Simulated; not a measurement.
# LiCaF3: the cost of one run

Computed with an electronic-structure code, driven from Python. Level of theory: DFT PBEsol, plane waves, norm-conserving potentials.

### Step 1. Starting point

LiCaF3 Pm-3m: It takes space group Pm-3m (No. 221, cubic). Conventional cell: a = 3.540 Å, b = 3.540 Å, c = 3.540 Å, α = 90.00°, β = 90.00°, γ = 90.00°. Li (site symmetry m-3m) has 12 F at 2.50 Å as nearest neighbours. Ca (site symmetry m-3m) is surrounded by 6 F at 1.77 Å. Around F (site symmetry 4/mmm) lie 2 Ca at 1.77 Å and 4 Li at 2.50 Å.

KCaF3 Pm-3m: Symmetry: Pm-3m, No. 221, cubic system. Conventional cell: a = 4.200 Å, b = 4.200 Å, c = 4.200 Å, α = 90.00°, β = 90.00°, γ = 90.00°. Around K (site symmetry m-3m) lie 12 F at 2.97 Å. Around Ca (site symmetry m-3m) lie 6 F at 2.10 Å. Around F (site symmetry 4/mmm) lie 2 Ca at 2.10 Å and 4 K at 2.97 Å.

CsCaF3 Pm-3m: Symmetry: Pm-3m, No. 221, cubic system. The conventional cell has a = 4.520 Å, b = 4.520 Å, c = 4.520 Å, α = 90.00°, β = 90.00°, γ = 90.00°. Around Cs (site symmetry m-3m) lie 12 F at 3.20 Å. Ca (site symmetry m-3m) is surrounded by 6 F at 2.26 Å. F (site symmetry 4/mmm) has 2 Ca at 2.26 Å and 4 Cs at 3.20 Å as nearest neighbours.

No structure file is read: the coordinates are typed or built in the script.

### Step 2. The script

series_licaf3.py reads:

```python
"""Element substitution on the perovskite prototype."""

import warnings

import dft as az
import matplotlib.pyplot as plt
import numpy as np
from tabulate import tabulate


def perovskite(A, B, X, a):
    return (
        az.Lattice.cubic(a)
        .space_group(221)
        .atom(A, (0, 0, 0))
        .atom(B, (0.5, 0.5, 0.5))
        .atom(X, (0.5, 0.5, 0))
    )


def ground_state(name, crystal):
    calc = (
        crystal.calculation()
        .functional(az.Functional.PBESOL)
        .pseudopotentials("nc")
        .accuracy("medium")
        .mixing("anderson")
        .scf(tolerance=1e-07, self_checks="high")
        .kpoints(spacing=0.52)
        .occupations("fermi_dirac", width=0.02)
        .stress()
        .band_table()
    )
    calc = calc.relax(force_tolerance=0.01, cell=True)
    return calc.run(threads=1)


def volume_per_atom(outcome):
    return abs(np.linalg.det(outcome.lattice.cell_ang)) / len(outcome.lattice.sites)


def gap_ev(outcome):
    # nan where the run reports no band edges: a metal, overlapping bands, or a gap that is small against the smearing
    edges = outcome.report.get("band_edges_ev")
    return edges[1] - edges[0] if edges else float("nan")

# the lattice constants below are starting guesses
warnings.simplefilter("ignore")

phases = {}
phases["LiCaF3"] = perovskite("Li", "Ca", "F", 3.54)
phases["KCaF3"] = perovskite("K", "Ca", "F", 4.2)
phases["CsCaF3"] = perovskite("Cs", "Ca", "F", 4.52)

done = {}
for name, crystal in phases.items():
    try:
        done[name] = ground_state(name, crystal)
    except az.NonConvergedError as error:
        print(name, "did not converge:", str(error)[:120])

rows = [(name, float(np.linalg.norm(o.lattice.cell_ang[0])), volume_per_atom(o), gap_ev(o)) for name, o in done.items()]
print(tabulate(rows, headers=["compound", "a (A)", "V (A^3/atom)", "gap on mesh (eV)"], floatfmt=".4f", tablefmt="github"))
plt.figure(figsize=(4.5, 3))
plt.bar([row[0] for row in rows], [row[2] for row in rows])
plt.ylabel("V (A^3/atom)")
plt.tight_layout()
plt.savefig("series.png", dpi=100)
```

### Step 3. The calls as engine input

The engine receives this input (first run):

```yaml
crystal:
  lattice:
    bravais: cubic
    a: 3.54
  space_group: 221
  atoms:
    - { symbol: Li, position: [0.0, 0.0, 0.0] }
    - { symbol: Ca, position: [0.5, 0.5, 0.5] }
    - { symbol: F, position: [0.5, 0.5, 0.0] }
accuracy: medium
kpoints:
  mp_grid:
    kspacing: 0.52
hamiltonian:
  xc: pbesol
  pseudopotentials:
    kind: nc
scf:
  self_checks: high
  convergence:
    dr2_threshold: 1.0e-07
  mixing:
    algorithm: anderson
  occupations:
    method: fermi_dirac
    width: 0.02
relax:
  f_tol: 0.01
  cell: {}
output:
  stress: true
  eigenvalues: true
```

### Step 4. Launch

Started as:

```
$ python series_licaf3.py
```

What time and memory should one allow on 1 thread of Arm Neoverse V2, shared host?

About 67 s, with a peak of 0.55 GiB.
